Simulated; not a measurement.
**Cd3Ag: a trial structure relaxed**

Where does Cd3Ag go from the start given, A15 type (Pm-3n, No. 223)?

Method: DFT r2SCAN, scalar-relativistic, plane waves, PAW.

## 1. The starting structure

The structure is cubic, space group Pm-3n (No. 223). The conventional cell has a = 5.475 Å, b = 5.475 Å, c = 5.475 Å, α = 90.00°, β = 90.00°, γ = 90.00°. Around Cd (site symmetry -4m2) lie 2 Cd at 2.74 Å and 4 Ag at 3.06 Å. Ag (site symmetry m-3) has 12 Cd at 3.06 Å as nearest neighbours.

Coordinates:

```
CELL_PARAMETERS angstrom
5.47540 0.00000 0.00000
0.00000 5.47540 0.00000
0.00000 0.00000 5.47540
ATOMIC_POSITIONS crystal
Cd 0.00000 0.50000 0.25000
Cd 0.00000 0.50000 0.75000
Cd 0.25000 0.00000 0.50000
Cd 0.75000 0.00000 0.50000
Cd 0.50000 0.75000 0.00000
Cd 0.50000 0.25000 0.00000
Ag 0.00000 0.00000 0.00000
Ag 0.50000 0.50000 0.50000
```

## 2. Quick check of gap, pressure and forces

input.yaml

```yaml
crystal:
  lattice:
    - [5.475400593, 0.0, 0.0]
    - [0.0, 5.475400593, 0.0]
    - [0.0, 0.0, 5.475400593]
  atoms:
    - { symbol: Cd, position: [0.0, 0.5, 0.25] }
    - { symbol: Cd, position: [0.0, 0.5, 0.75] }
    - { symbol: Cd, position: [0.25, 0.0, 0.5] }
    - { symbol: Cd, position: [0.75, 0.0, 0.5] }
    - { symbol: Cd, position: [0.5, 0.75, 0.0] }
    - { symbol: Cd, position: [0.5, 0.25, 0.0] }
    - { symbol: Ag, position: [0.0, 0.0, 0.0] }
    - { symbol: Ag, position: [0.5, 0.5, 0.5] }
basis:
  ecutwfc: 500
kpoints:
  mp_grid: { grid: [4, 4, 4] }
hamiltonian:
  xc: r2scan
scf:
  occupations: { method: gaussian, width: 0.1 }
  lower_state_search: "off"
output:
  forces: true
  stress: true
  eigenvalues: true
```

Started as:

```sh
$ dft run input.yaml --threads 1 --pin off --max-ram 2560MiB --backend cpu --events-out ev --progress --plain --runs-dir out
```

Log, cut to the lines that bear on the results:

```text
[...]
SCF converged after 8 iterations
Free energy (F): -64816.962628 eV
[...]
E sigma→0 (E₀):  -64816.953875 eV
Entropy (-TS):   -0.017504 eV (-2.188 meV/atom)
Fermi energy:    14.925829 eV
[...]
--- Forces (eV/Å), atoms counted from 1 ---
  atom   1  Cd     0.00000000     0.00000000     0.00000000
  atom   2  Cd     0.00000000     0.00000000     0.00000000
  atom   3  Cd     0.00000000     0.00000000     0.00000000
  atom   4  Cd     0.00000000    -0.00000000     0.00000000
  atom   5  Cd    -0.00000000    -0.00000000     0.00000000
  atom   6  Cd     0.00000000     0.00000000     0.00000000
  atom   7  Ag    -0.00000000    -0.00000000     0.00000000
  atom   8  Ag     0.00000000     0.00000000     0.00000000
[...]
--- Stress (GPa, compression-positive) ---
        0.021804       0.000000       0.000000
        0.000000       0.021804       0.000000
        0.000000       0.000000       0.021804
  P = ⅓ Tr σ = 0.0218 GPa (0.218 kbar)
--- Band table (eV; the first three rows and the last of 10) ---
[...]
```

Run time: 20 s. Hardware: 1 thread of Arm Neoverse V2, shared host; peak memory 0.73 GiB.

The probe gives pressure 0.0 GPa, largest force 0.00 eV/Å, gap on this mesh none (metal). The gap decides the next run's mesh: 8×8×8 points.

## 3. The relaxation

Edit input.yaml of step 2 so:

```diff
@@ -17,3 +17,3 @@
 kpoints:
-  mp_grid: { grid: [4, 4, 4] }
+  mp_grid: { grid: [8, 8, 8] }
 hamiltonian:
@@ -22,3 +22,2 @@
   occupations: { method: gaussian, width: 0.1 }
-  lower_state_search: "off"
 output:
@@ -27 +26,6 @@
   eigenvalues: true
+relax:
+  adjacent_minimum: "off"
+  f_tol: 0.01
+  max_steps: 80
+  cell: { stress_tol: 0.05 }
```

Started as:

```sh
$ dft run input.yaml --threads 1 --pin off --max-ram 2560MiB --backend cpu --events-out ev --progress --plain --runs-dir out
```

Log, cut to the lines that bear on the results:

```text
Warning: RAYON_NUM_THREADS=1 ignored (pool sized by the plan → 1); use --threads N
[...]
Pseudopotentials: kind: paw
Pseudopotential: Cd, paw, valence charge 20, recommended cutoff 500 eV (meta_gga), Cd.paw
Pseudopotential: Ag, paw, valence charge 19, recommended cutoff 500 eV (meta_gga), Ag.paw
Functional definition: r2SCAN
[...]
Crystal: 8 atoms, lattice volume = 164.153 Å³
Basis set: ecut = 500 eV, 4139 PW (Γ), exchange–correlation on 160×160×160 points (64 copies of the dense FFT grid, shifted against one another)
Bands: 95, of which v1, the nominal top of the filled ones, is band 79 counted from 1 (78 counted from 0)
Symmetry: 48 space group operations
Space group: Pm-3n (ITA 223), of the structure as read, at distance tolerance 5.5e-5 Å
k-points: 35 of 512
[...]
--- Band table (eV; the first three rows and the last of 35) ---
[...]
--- Relaxed structure (3 steps of the walk, 3 accepted, 1 SCFs on fresh bases) ---
  F+E_penalty+E_count = -64816.79905245 eV   max|allowed force component| = 7.633e-17 eV/Å   (the final SCF, on the basis selected at the relaxed cell)
  cell:  # Å, volume = 164.5952 Å³
    - [5.4803172179974196, 9.629649721936178e-35, -1.9259299443872356e-34]
    - [9.629649721936178e-35, 5.4803172179974196, -8.024708101613482e-35]
    - [-1.9259299443872356e-34, -8.024708101613482e-35, 5.4803172179974196]
  atoms:
    - { symbol: Cd, position: [4.983015777944531e-35, 0.5, 0.25] }
    - { symbol: Cd, position: [5.862371503464154e-35, 0.5, 0.75] }
    - { symbol: Cd, position: [0.25, -9.89160691766149e-35, 0.5] }
    - { symbol: Cd, position: [0.75, -1.1512919036588296e-34, 0.5] }
    - { symbol: Cd, position: [0.5, 0.75, 1.6487919853492935e-36] }
    - { symbol: Cd, position: [0.5, 0.25, -4.213579518114862e-36] }
    - { symbol: Ag, position: [-3.957100764838304e-35, -7.213464935903178e-37, 8.976756364679485e-36] }
    - { symbol: Ag, position: [0.5, 0.5, 0.5] }
```

Run time: 3.8 min. Hardware: 1 thread of Arm Neoverse V2, shared host; peak memory 0.94 GiB.

The steps of the relaxation:

| step | energy from step 1 (eV/cell) | largest force component (eV/Å) | pressure (GPa) | volume (Å³) |
| --- | --- | --- | --- | --- |
| 1 | 0.0000 | 0.0000 | 0.17 | 164.15 |
| 2 | 0.0003 | 0.0000 | -0.10 | 164.87 |
| 3 | 0.0000 | 0.0000 | 0.00 | 164.60 |
| 4 | -0.0002 | 0.0000 | 0.00 | 164.60 |

Step 1 is the start. Step 4 repeats the geometry before it on a plane-wave basis chosen anew for that cell, so its energy need not be comparable with the rows above.

|  | before | after | change |
| --- | --- | --- | --- |
| a (Å) | 5.475 | 5.480 | +0.1 % |
| b (Å) | 5.475 | 5.480 | +0.1 % |
| c (Å) | 5.475 | 5.480 | +0.1 % |
| volume (Å³/atom) | 20.52 | 20.57 | +0.3 % |
| shortest distance (Å) | 2.738 | 2.740 | +0.1 % |
| space group (0.01 Å) | Pm-3n | Pm-3n | same |

Forces and stress were held to the start's 48 operations: a distortion of lower symmetry was not tested.

## 4. The same system, input altered

Edit input.yaml of step 3 so:

```diff
@@ -2,5 +2,5 @@
   lattice:
-    - [5.475400593, 0.0, 0.0]
-    - [0.0, 5.475400593, 0.0]
-    - [0.0, 0.0, 5.475400593]
+    - [5.480317218, 0.0, 0.0]
+    - [0.0, 5.480317218, 0.0]
+    - [0.0, 0.0, 5.480317218]
   atoms:
@@ -21,11 +21,8 @@
 scf:
-  occupations: { method: gaussian, width: 0.1 }
+  occupations: { method: fermi_dirac, width: 0.3 }
+  n_extra_bands: 0
+  max_iter: 75
 output:
   forces: true
+  eigenvalues: true
   stress: true
-  eigenvalues: true
-relax:
-  adjacent_minimum: "off"
-  f_tol: 0.01
-  max_steps: 80
-  cell: { stress_tol: 0.05 }
```

Started as:

```sh
$ dft run input.yaml --threads 1 --pin off --max-ram 2560MiB --backend cpu --events-out ev --progress --plain --runs-dir out
```

Log:

```text
Error: inconsistent input (scf.n_extra_bands, scf.occupations.method): n_bands = 79 leaves no empty band above the 79 bands per channel that the deck's 158 electrons occupy, and the occupations search for the Fermi level (a smearing at a finite width, or tetrahedra): a level found among occupied bands alone can fill a metal as an insulator; raise scf.n_extra_bands until at least 80 bands are solved (omitted, it auto-derives to 101) (see scf.n_extra_bands in the input reference)
```

Run time: 0.18 s. Hardware: 1 thread of Arm Neoverse V2, shared host; peak memory 0.077 GiB.

## 5. What went wrong

The program refused the input before any cycle. Its message: «inconsistent input (scf.n_extra_bands, scf.occupations.method): n_bands = 79 leaves no empty band above the 79 bands per channel that the deck's 158 electrons occupy ...»

Look at the input: scf.occupations.method is fermi_dirac; scf.occupations.width is 0.3; scf.n_extra_bands is 0. The band count leaves no room above the highest filled state.

What to do: delete scf.n_extra_bands (the default then holds) and set scf.occupations.method to gaussian and scf.occupations.width to 0.1.

## 6. Results

Formation energies count from the elements, computed with the same settings in runs not shown here.

| quantity | value |
| --- | --- |
| cell | a = 5.480 Å, b = 5.480 Å, c = 5.480 Å, α = 90.00°, β = 90.00°, γ = 90.00° |
| space group | Pm-3n (No. 223) |
| volume | 20.57 Å³/atom |
| gap on the mesh | none (metal) |
| formation energy from the elements | +0.023 eV/atom |

**Reading.** The space group stayed Pm-3n, and from the first guess the volume went from 20.52 to 20.57 Å³/atom. The formation energy of +0.02 eV/atom is positive, so the elements lie lower than this structure; another structure of the compound can lie lower.
